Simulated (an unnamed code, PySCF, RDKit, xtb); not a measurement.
# Isomers of WClO2F, a sample narrowed down

Which of a sample of isomers of WClO2F is the most stable in the gas at 298.15 K, and what are its properties? The sample is small against all isomers, and the most stable one of this formula need not be in it. One structure proposed beforehand is put among the starts (marked given), to see whether the search confirms or beats it.

Plan: many cheap relaxations first (GFN2-xTB), then density-functional screening, relaxation at PBE0-D4/def2-SVP, vibrations and a final energy. The numbers are computed, not measured.

1 further run of the same task is left out (set aside as unsound or not needed).

## 1. Candidates

Isomers were drawn by moving bonds and hydrogen atoms under normal valences; this is a sample, not all of them. O–O, O–halogen and N–halogen bonds and N–N–N chains are not drawn. That gives 1 candidate.

```csv
label,SMILES,spin
c999,[O]=[W](=[O])([F])[Cl],singlet
```

Candidates are built by distance geometry, with a force field where one applies, in up to four conformers (letters a to d). 6 more come from a given structure, shaken or with two atoms exchanged.

## 2. Search with GFN2-xTB

All 8 starts are relaxed the same way. One of them, c909 (given structure shaken), in full:

start.xyz reads:

```xyz
5
c909
Cl    -1.370431     1.932697    -0.606020
F     -1.167881    -0.729873    -1.389250
O     -0.439069    -0.994224     1.820832
O      1.602764     0.228160     0.577672
W     -0.317341     0.011733     0.178868
```

Started as:

```bash
$ xtb start.xyz --gfn 2 --opt
```

Output (excerpt; [...] marks lines left out):

```text
* xtb version 6.7.1
[...]
          :  # basis functions                  32          :
[...]
          :  # electrons                        32          :
[...]
          :  Hamiltonian                  GFN2-xTB          :
[...]
          :  net charge                          0          :
          :  unpaired electrons                  0          :
[...]
   *** convergence criteria satisfied after 67 iterations ***
[...]
   *** GEOMETRY OPTIMIZATION CONVERGED AFTER 12 ITERATIONS ***
[...]
   *** convergence criteria satisfied after 3 iterations ***
[...]
         ::                     SUMMARY                     ::
         :::::::::::::::::::::::::::::::::::::::::::::::::::::
         :: total energy             -19.991832330200 Eh    ::
         :: gradient norm              0.000450354957 Eh/a0 ::
         :: HOMO-LUMO gap              3.537464464387 eV    ::
         ::.................................................::
         :: SCC energy               -20.049476351291 Eh    ::
         :: -> isotropic ES           -0.025840891157 Eh    ::
         :: -> anisotropic ES          0.000205846411 Eh    ::
         :: -> anisotropic XC         -0.003813146798 Eh    ::
         :: -> dispersion             -0.003935767972 Eh    ::
         :: repulsion energy           0.057644021090 Eh    ::
         :: add. restraining           0.000000000000 Eh    ::
         :: total charge              -0.000000000000 e     ::
         :::::::::::::::::::::::::::::::::::::::::::::::::::::
[...]
        16        2.0000           -0.4572519             -12.4425 (HOMO)
        17                         -0.3272525              -8.9050 (LUMO)
[...]
     #   Z          covCN         q      C6AA      α(0)
     1  17 Cl       0.866    -0.003    99.235    15.240
     2   9 F        0.759    -0.274    12.029     4.097
     3   8 O        0.830    -0.473    23.205     6.458
     4   8 O        0.830    -0.473    23.206     6.458
     5  74 W        3.285     1.222   374.334    42.672
[...]
     #   Z sym  total        # sym  WBO       # sym  WBO       # sym  WBO
 ---------------------------------------------------------------------------
     1  17 Cl   1.677 --     5 W    1.408     4 O    0.104     3 O    0.104
     2   9 F    1.225 --     5 W    1.044
     3   8 O    2.403 --     5 W    2.123     4 O    0.115     1 Cl   0.104
     4   8 O    2.403 --     5 W    2.123     3 O    0.115     1 Cl   0.104
     5  74 W    6.699 --     3 O    2.123     4 O    2.123     1 Cl   1.408
                             2 F    1.044
 ---------------------------------------------------------------------------
[...]
molecular dipole:
                 x           y           z       tot (Debye)
 q only:       -0.701       0.843      -0.520
   full:       -0.927       0.489      -1.100       3.862
molecular quadrupole (traceless):
[...]
          | TOTAL ENERGY              -19.991832330200 Eh   |
          | GRADIENT NORM               0.000450354957 Eh/α |
          | HOMO-LUMO GAP               3.537464464387 eV   |
           -------------------------------------------------
[...]
```

## 3. The minima found

8 of the 8 relaxations converged; 5 ended on a minimum already found. 3 distinct structures remain:

```csv
label,start,SMILES after,spin,energy (kcal/mol)
c999b,drawn,[O]=[W](=[O])([F])[Cl],singlet,0.0
c838,altered,[O]=[W](=[O])([F])[Cl],triplet,77.6
c541,altered,[O]=[W](=[O])([F])[Cl],triplet,78.7
```

GFN2-xTB has no spin polarisation, so it can't rank spin states and is rough for open shells.

## 4. Screening with a density functional

A choice of the minima (the low ones first, few conformers of a pattern, up to a cap) and the lowest that fell apart get a single point at r2SCAN-D4/def2-SVP on the tight-binding geometry. The first, c999b:

input.yaml reads:

```yaml
crystal:
  periodic: [false, false, false]
  atoms:
    - {symbol: Cl, position_ang: [-0.177161, -0.438598, -1.474720]}
    - {symbol: F, position_ang: [-1.251936, 0.815421, 1.247313]}
    - {symbol: O, position_ang: [-3.170043, -0.305400, -0.628728]}
    - {symbol: O, position_ang: [-1.923438, 2.129372, -1.258215]}
    - {symbol: W, position_ang: [-1.790531, 0.639027, -0.501658]}
basis:
  gaussian:
    orbitals: def2-SVP
scf:
  lower_state_search: off
output: {orbitals: {seedname: orbitals}}
hamiltonian:
  xc: r2scan
  dispersion: d4
```

Started as:

```bash
$ dft run input.yaml --threads 2 --pin off --max-ram 5220MiB --events-out events.jsonl --progress --plain --runs-dir runs
```

Output (excerpt; [...] marks lines left out):

```text
Warning: RAYON_NUM_THREADS=2 ignored (pool sized by the plan → 2); use --threads N
Functional definition: r2SCAN
  name "r2SCAN"
[...]
936 factors; their error is unknown
[...]
mean field -21152.86805484 eV, -777.3535630864 hartree, gradient 6.0e-6 eV, S^2 0.000000; 0 other end points of the search recorded, 0 dependent functions left out
reference -21152.86807779 eV, -777.3535639298 hartree; 28, 28 occupied and 64, 64 virtual orbitals, 936 factors
Total energy: -21152.90027006 eV, -777.3547469738 hartree
Checks for a lower state left out: stability, starts, cluster_reference, orbital_swaps, neighbouring_geometries, increment
```

Run time: 1 s. Hardware: 2 threads of Intel Xeon 6975P-C (Granite Rapids), shared host.

Relative energies in kcal/mol, each column from its lowest structure that stays in one piece:

```csv
label,SMILES,spin,GFN2-xTB,r2SCAN-D4/def2-SVP
c999b,[O]=[W](=[O])([F])[Cl],singlet,0.0,0.0
c838,[O]=[W](=[O])([F])[Cl],triplet,77.6,88.5
c541,[O]=[W](=[O])([F])[Cl],triplet,78.7,88.8
```

## 5. Third filter: density-functional geometries

3 candidates are relaxed at PBE0-D4/def2-SVP (chosen among the lowest in one piece, with other spins of them). The first, c999b:

Changes to input.yaml since step 4:

```diff
@@ -9,9 +9,5 @@
 basis:
-  gaussian:
-    orbitals: def2-SVP
-scf:
-  lower_state_search: off
-output: {orbitals: {seedname: orbitals}}
-hamiltonian:
-  xc: r2scan
-  dispersion: d4
+  gaussian: {orbitals: def2-SVP}
+hamiltonian: {xc: pbe0, dispersion: d4}
+scf: {lower_state_search: "off"}
+relax: {f_tol: 0.003}
```

Started as:

```bash
$ dft run input.yaml --threads 2 --pin off --max-ram 5220MiB --events-out events.jsonl --progress --plain --runs-dir runs
```

Output (excerpt; [...] marks lines left out):

```text
Warning: RAYON_NUM_THREADS=2 ignored (pool sized by the plan → 2); use --threads N
[...]
Functional definition: PBE0
  name "PBE0"
[...]
933 factors; integrals over basis functions are off by at most 2.1e-4 eV
[...]
mean field -21143.92138760 eV, -777.0247791296 hartree, gradient 1.6e-6 eV, S^2 0.000000; 0 other end points of the search recorded, 0 dependent functions left out
[...]
reference -21143.92143546 eV, -777.0247808884 hartree; 28, 28 occupied and 64, 64 virtual orbitals, 933 factors
relax step   1: F+E_penalty+E_count = -21144.04621830 eV  Δ(F+E_penalty+E_count) = +0.000e0 eV  max|allowed force component| = 1.653e0 eV/Å  Δτ_max = 0.0000 Å  (18 SCF iters, accepted)
[...]
relax step   5: F+E_penalty+E_count = -21144.31199633 eV  Δ(F+E_penalty+E_count) = -1.169e-4 eV  max|allowed force component| = 1.103e-2 eV/Å  Δτ_max = 0.0023 Å  (24 SCF iters, accepted)
[...]
relax step   6: F+E_penalty+E_count = -21144.31199875 eV  Δ(F+E_penalty+E_count) = -2.419e-6 eV  max|allowed force component| = 1.458e-4 eV/Å  Δτ_max = 0.0004 Å  (14 SCF iters, accepted)
Total energy: -21144.31204619 eV, -777.0391355680 hartree
Atom 0 at    -0.108282    -0.510817    -1.617652 Å, force     0.000070    -0.000056    -0.000078 eV/Å
Atom 1 at    -1.349872     0.886387     1.327814 Å, force    -0.000066    -0.000002    -0.000139 eV/Å
Atom 2 at    -3.169263    -0.242758    -0.624115 Å, force     0.000022    -0.000048     0.000045 eV/Å
Atom 3 at    -1.970309     2.098932    -1.229523 Å, force     0.000059     0.000024     0.000027 eV/Å
Atom 4 at    -1.715382     0.608078    -0.472533 Å, force    -0.000085     0.000082     0.000146 eV/Å
Dipole moment:     0.320182    -0.137117     0.103727 e Å
Checks for a lower state left out: stability, starts, cluster_reference, orbital_swaps, neighbouring_geometries, increment
```

Run time: 6.6 s. Hardware: 2 threads of Intel Xeon 6975P-C (Granite Rapids), shared host.

Energy change by step (eV): 0.0000, -0.2417, -0.2634, -0.2657, -0.2658, -0.2658.

After the run. Bond lengths: Cl1–W5 2.268 Å, F2–W5 1.858 Å, O3–W5 1.691 Å, O4–W5 1.691 Å. Angles: Cl1–W5–F2 115.1°, Cl1–W5–O3 108.4°, Cl1–W5–O4 108.4°, F2–W5–O3 109.3°, F2–W5–O4 109.3°, O3–W5–O4 105.9°.

## 6. The relaxed candidates

```csv
label,spin,r2SCAN-D4/def2-SVP (kcal/mol),"PBE0-D4/def2-SVP, relaxed (kcal/mol)",time
c999b,singlet,0.0,0.0,6.6 s
c838,triplet,88.5,79.3,56 s
c541,triplet,88.8,82.3,72 s
```

c999b: Bond lengths: Cl1–W5 2.268 Å, F2–W5 1.858 Å, O3–W5 1.691 Å, O4–W5 1.691 Å. Angles: Cl1–W5–F2 115.1°, Cl1–W5–O3 108.4°, Cl1–W5–O4 108.4°, F2–W5–O3 109.3°, F2–W5–O4 109.3°, O3–W5–O4 105.9°.

c838: Bond lengths: Cl1–W5 2.298 Å, F2–W5 1.865 Å, O3–W5 1.684 Å, O4–W5 1.899 Å. Angles: Cl1–W5–F2 123.4°, Cl1–W5–O3 112.2°, Cl1–W5–O4 73.6°, F2–W5–O3 116.5°, F2–W5–O4 115.4°, O3–W5–O4 107.2°.

c541: Bond lengths: Cl1–W5 2.301 Å, F2–W5 1.863 Å, O3–W5 1.860 Å, O4–W5 1.710 Å. Angles: Cl1–W5–F2 104.4°, Cl1–W5–O3 93.4°, Cl1–W5–O4 132.1°, F2–W5–O3 132.4°, F2–W5–O4 107.2°, O3–W5–O4 91.0°.

## 7. Vibrations and thermal terms

The lowest few in one piece go on as finalists. Harmonic vibrations at PBE0-D4/def2-SVP test each finalist and give the zero-point energy and the thermal terms. The first, c999b:

input.yaml reads:

```yaml
crystal:
  periodic: [false, false, false]
  atoms:
    - {symbol: Cl, position_ang: [-0.108282, -0.510817, -1.617652]}
    - {symbol: F, position_ang: [-1.349872, 0.886387, 1.327814]}
    - {symbol: O, position_ang: [-3.169263, -0.242758, -0.624115]}
    - {symbol: O, position_ang: [-1.970309, 2.098932, -1.229523]}
    - {symbol: W, position_ang: [-1.715382, 0.608078, -0.472533]}
basis:
  gaussian:
    orbitals: def2-SVP
total_charge: 0
hamiltonian:
  xc: {name: PBE0}
  dispersion: d4
scf:
  lower_state_search: off
phonons: {}
```

Started as:

```bash
$ dft run input.yaml --threads 2 --pin off --max-ram 5220MiB --events-out events.jsonl --progress --plain --runs-dir runs
```

Output (excerpt; [...] marks lines left out):

```text
Warning: RAYON_NUM_THREADS=2 ignored (pool sized by the plan → 2); use --threads N
Functional definition: PBE0
  name "PBE0"
[...]
933 factors; integrals over basis functions are off by at most 2.4e-4 eV
[...]
mean field -21144.19005297 eV, -777.0346523998 hartree, gradient 3.6e-6 eV, S^2 0.000000; 0 other end points of the search recorded, 0 dependent functions left out
[...]
reference -21144.19010051 eV, -777.0346541468 hartree; 28, 28 occupied and 64, 64 virtual orbitals, 933 factors
[...]
933 factors; integrals over basis functions are off by at most 2.4e-4 eV
mean field -21144.19004339 eV, -777.0346520479 hartree, gradient 3.4e-6 eV, S^2 0.000000; 0 other end points of the search recorded, 0 dependent functions left out
[...]
reference -21144.19009092 eV, -777.0346537947 hartree; 28, 28 occupied and 64, 64 virtual orbitals, 933 factors
[...]
933 factors; integrals over basis functions are off by at most 2.4e-4 eV
[...]
mean field -21144.18983124 eV, -777.0346442515 hartree, gradient 2.9e-6 eV, S^2 0.000000; 0 other end points of the search recorded, 0 dependent functions left out
[...]
reference -21144.18987878 eV, -777.0346459986 hartree; 28, 28 occupied and 64, 64 virtual orbitals, 933 factors
Total energy: -21144.31203745 eV, -777.0391352468 hartree
Atom 0 at    -0.108282    -0.510817    -1.617652 Å, force     0.000069    -0.000031     0.000019 eV/Å
Atom 1 at    -1.349872     0.886387     1.327814 Å, force    -0.000114     0.000038    -0.000080 eV/Å
Atom 2 at    -3.169263    -0.242758    -0.624115 Å, force    -0.000322     0.000274    -0.000053 eV/Å
Atom 3 at    -1.970309     2.098932    -1.229523 Å, force    -0.000417     0.000089    -0.000005 eV/Å
Atom 4 at    -1.715382     0.608078    -0.472533 Å, force     0.000784    -0.000370     0.000120 eV/Å
Dipole moment:     0.320182    -0.137117     0.103727 e Å
Vibrations: 144.00 179.27 243.51 243.72 360.89 432.00 719.87 1036.01 1074.86 cm⁻¹, zero-point energy 0.274882 eV
Checks for a lower state left out: stability, starts, cluster_reference, orbital_swaps, neighbouring_geometries, increment
```

Run time: 19 s. Hardware: 2 threads of Intel Xeon 6975P-C (Granite Rapids), shared host.

## 8. Zero-point energy and free-energy terms

At 298.15 K and 1 atm, ideal gas, rigid rotor and harmonic oscillator:

```csv
label,SMILES,spin,point group,lowest mode (cm⁻¹),zero-point (kcal/mol),G − E (kcal/mol)
c999b,[O]=[W](=[O])([F])[Cl],singlet,Cs,144,6.3,-13.6
c838,[O]=[W](=[O])([F])[Cl],triplet,C1,107,5.4,-16.0
c541,[O]=[W](=[O])([F])[Cl],triplet,C1,28,4.8,-17.6
```

Chiral structures get −RT ln 2 for their mirror image.

## 9. Last filter: a higher level

Each finalist gets a single point at CCSD(T)/def2-SVP.

c999b, CCSD(T)/def2-SVP:

Changes to input.yaml since step 7:

```diff
@@ -11,8 +11,4 @@
     orbitals: def2-SVP
-total_charge: 0
-hamiltonian:
-  xc: {name: PBE0}
-  dispersion: d4
-scf:
-  lower_state_search: off
-phonons: {}
+correlation:
+  method: ccsd_t
+  frozen_orbitals: {Cl: 5, F: 1, O: 1, W: 0}
```

Started as:

```bash
$ dft run input.yaml --threads 2 --pin off --max-ram 5220MiB --events-out events.jsonl --progress --plain --runs-dir runs
```

Output (excerpt; [...] marks lines left out):

```text
Warning: RAYON_NUM_THREADS=2 ignored (pool sized by the plan → 2); use --threads N
Functional definition: HF
  name "HF"
[...]
853 factors; integrals over basis functions are off by at most 9.8e-4 eV
[...]
mean field -21084.49853133 eV, -774.8410294399 hartree, gradient 2.9e-6 eV, S^2 0.000000; 0 other end points of the search recorded, 0 dependent functions left out
8 core orbitals not correlated: weight in the atoms' cores, before any rotation towards them, 1.000 or more for the frozen orbitals, at most 0.000 for the correlated occupied ones
reference -21084.49853133 eV, -774.8410294399 hartree; 20, 20 occupied and 64, 64 virtual orbitals, 853 factors
second order -29.83560316 eV of doubles, -0.00000000 eV of singles
cycle   1  -26.14652109 eV  change     3.7e0 eV  update   3.0e-1
[...]
cycle  12  -28.16647827 eV  change    2.7e-5 eV  update   1.1e-5
perturbative correction -1.33264674 eV, -0.0489738643 hartree
Total energy: -21113.99765633 eV, -775.9251022886 hartree
```

Run time: 2.6 s. Hardware: 2 threads of Intel Xeon 6975P-C (Granite Rapids), shared host.

## 10. c999b at MP2/def2-TZVPP

Changes to input.yaml since step 9:

```diff
@@ -10,5 +10,5 @@
   gaussian:
-    orbitals: def2-SVP
+    orbitals: def2-TZVPP
 correlation:
-  method: ccsd_t
+  method: mp2
   frozen_orbitals: {Cl: 5, F: 1, O: 1, W: 0}
```

Started as:

```bash
$ dft run input.yaml --threads 2 --pin off --max-ram 5220MiB --events-out events.jsonl --progress --plain --runs-dir runs
```

Output:

```text
Warning: RAYON_NUM_THREADS=2 ignored (pool sized by the plan → 2); use --threads N
Functional definition: HF
  name "HF"
  exchange = exact_x
  correlation = 0
1255 factors; integrals over basis functions are off by at most 9.9e-4 eV
mean field evaluation 1: about -21085.5530 eV, gradient 8.4e1 eV
mean field evaluation 2: about -21085.8248 eV, gradient 8.4e1 eV
mean field evaluation 4: about -21098.4479 eV, gradient 8.3e0 eV
mean field evaluation 8: about -21098.6139 eV, gradient 1.1e0 eV
mean field evaluation 16: about -21098.6175 eV, gradient 2.8e-6 eV
mean field -21098.61749605 eV, -775.3598918234 hartree, gradient 2.4e-6 eV, S^2 0.000000; 0 other end points of the search recorded, 0 dependent functions left out
8 core orbitals not correlated: weight in the atoms' cores, before any rotation towards them, 1.000 or more for the frozen orbitals, at most 0.000 for the correlated occupied ones
reference -21098.61749605 eV, -775.3598918234 hartree; 20, 20 occupied and 163, 163 virtual orbitals, 1255 factors
second order -39.00655015 eV of doubles, -0.00000000 eV of singles
Total energy: -21137.62404621 eV, -776.7933561020 hartree
```

Wall time 2.2 s (2 threads of Intel Xeon 6975P-C (Granite Rapids), shared host).

## 11. c838 at CCSD(T)/def2-SVP

input.yaml reads:

```yaml
basis:
  gaussian: {orbitals: def2-SVP}
crystal:
  periodic: [false, false, false]
  atoms:
    - {symbol: Cl, position_ang: [0.443678, 1.971027, 0.205000]}
    - {symbol: F, position_ang: [-0.680711, -1.187090, -1.292895]}
    - {symbol: O, position_ang: [-0.533972, -0.830866, 1.702170]}
    - {symbol: O, position_ang: [1.873053, -0.120826, 0.276012]}
    - {symbol: W, position_ang: [-0.017245, -0.280497, 0.196392]}
magnetization: {spin_polarized: true, initial_magnetization: 2}
correlation: {method: ccsd_t, frozen_orbitals: {Cl: 5, F: 1, O: 1, W: 0}}
scf: {omitted_lower_state_checks: [cluster_reference]}
```

Started as:

```bash
$ dft run input.yaml --threads 2 --pin off --max-ram 5220MiB --events-out events.jsonl --progress --plain --runs-dir runs
```

Output (excerpt; [...] marks lines left out):

```text
Warning: RAYON_NUM_THREADS=2 ignored (pool sized by the plan → 2); use --threads N
Functional definition: HF
  name "HF"
[...]
855 factors; integrals over basis functions are off by at most 9.6e-4 eV
[...]
mean field -21082.60737160 eV, -774.7715306018 hartree, gradient 2.7e-6 eV, S^2 2.037018; 7 other end points of the search recorded, 0 dependent functions left out
8 core orbitals not correlated: weight in the atoms' cores, before any rotation towards them, 1.000 or more for the frozen orbitals, at most 0.000 for the correlated occupied ones
reference -21082.60737160 eV, -774.7715306018 hartree; 21, 19 occupied and 63, 65 virtual orbitals, 855 factors
second order -26.85970985 eV of doubles, -0.00000000 eV of singles
cycle   1  -24.91505608 eV  change     1.9e0 eV  update   2.5e-1
[...]
cycle  22  -26.52256609 eV  change    1.9e-5 eV  update   2.5e-5
perturbative correction -1.11348426 eV, -0.0409197920 hartree
Total energy: -21110.24342196 eV, -775.7871367201 hartree
Checks for a lower state left out: cluster_reference
```

It took 28 s on 2 threads of Intel Xeon 6975P-C (Granite Rapids), shared host; peak memory 0.9 GiB.

## 12. Putting it together

Energies in kcal/mol from c999b; G adds the thermal terms to the CCSD(T)/def2-SVP energy. The columns left of the relaxed level are at the tight-binding geometries.

```csv
label,SMILES,spin,r2SCAN-D4/def2-SVP,PBE0-D4/def2-SVP,HF/def2-SVP,MP2/def2-SVP,CCSD(T)/def2-SVP,G,share at equilibrium,T1
c999b,[O]=[W](=[O])([F])[Cl],singlet,0.0,0.0,0.0,0.0,0.0,0.0,100.0 %,0.022
c838,[O]=[W](=[O])([F])[Cl],triplet,88.5,79.3,43.6,112.2,86.6,84.2,< 0.1 %,0.032
c541,[O]=[W](=[O])([F])[Cl],triplet,88.8,82.3,44.4,125.6,88.2,84.2,< 0.1 %,0.036
```

Lowest found: c999b, `[O]=[W](=[O])([F])[Cl]`, a singlet of point group Cs. Bond lengths: Cl1–W5 2.268 Å, F2–W5 1.858 Å, O3–W5 1.691 Å, O4–W5 1.691 Å. Angles: Cl1–W5–F2 115.1°, Cl1–W5–O3 108.4°, Cl1–W5–O4 108.4°, F2–W5–O3 109.3°, F2–W5–O4 109.3°, O3–W5–O4 105.9°.

```xyz
5

Cl   -0.1083   -0.5108   -1.6177
F    -1.3499    0.8864    1.3278
O    -3.1693   -0.2428   -0.6241
O    -1.9703    2.0989   -1.2295
W    -1.7154    0.6081   -0.4725
```

## 13. Density, orbitals and dipole (PBE0/def2-TZVPD)

input.yaml reads:

```yaml
basis:
  gaussian: {orbitals: def2-TZVPD}
crystal:
  periodic: [false, false, false]
  atoms:
    - {symbol: Cl, position_ang: [-0.108282, -0.510817, -1.617652]}
    - {symbol: F, position_ang: [-1.349872, 0.886387, 1.327814]}
    - {symbol: O, position_ang: [-3.169263, -0.242758, -0.624115]}
    - {symbol: O, position_ang: [-1.970309, 2.098932, -1.229523]}
    - {symbol: W, position_ang: [-1.715382, 0.608078, -0.472533]}
total_charge: 0
output: {forces: true, orbitals: {seedname: orbitals}}
hamiltonian: {xc: pbe0}
```

Started as:

```bash
$ dft run input.yaml --threads 2 --pin off --max-ram 5220MiB --events-out events.jsonl --progress --plain --runs-dir runs
```

Output (excerpt; [...] marks lines left out):

```text
Warning: RAYON_NUM_THREADS=2 ignored (pool sized by the plan → 2); use --threads N
Functional definition: PBE0
  name "PBE0"
[...]
1289 factors; their error is unknown
[...]
mean field -21157.50779022 eV, -777.5240702166 hartree, gradient 3.8e-5 eV, S^2 0.000000; 0 other end points of the search recorded, 0 dependent functions left out
[...]
reference -21157.50784405 eV, -777.5240721948 hartree; 28, 28 occupied and 181, 181 virtual orbitals, 1289 factors
Total energy: -21157.50784405 eV, -777.5240721948 hartree
Atom 0 at    -0.108282    -0.510817    -1.617652 Å, force    -0.151422     0.121342     0.169469 eV/Å
Atom 1 at    -1.349872     0.886387     1.327814 Å, force     0.000027    -0.048744    -0.188487 eV/Å
Atom 2 at    -3.169263    -0.242758    -0.624115 Å, force    -0.008921    -0.058289     0.042291 eV/Å
Atom 3 at    -1.970309     2.098932    -1.229523 Å, force     0.047936     0.052758     0.013582 eV/Å
Atom 4 at    -1.715382     0.608078    -0.472533 Å, force     0.112380    -0.067067    -0.036855 eV/Å
Dipole moment:     0.339942    -0.151256     0.088171 e Å
```

Run time: 4.2 s. Hardware: 2 threads of Intel Xeon 6975P-C (Granite Rapids), shared host; peak memory 0.58 GiB.

[end of part 1 of 2]
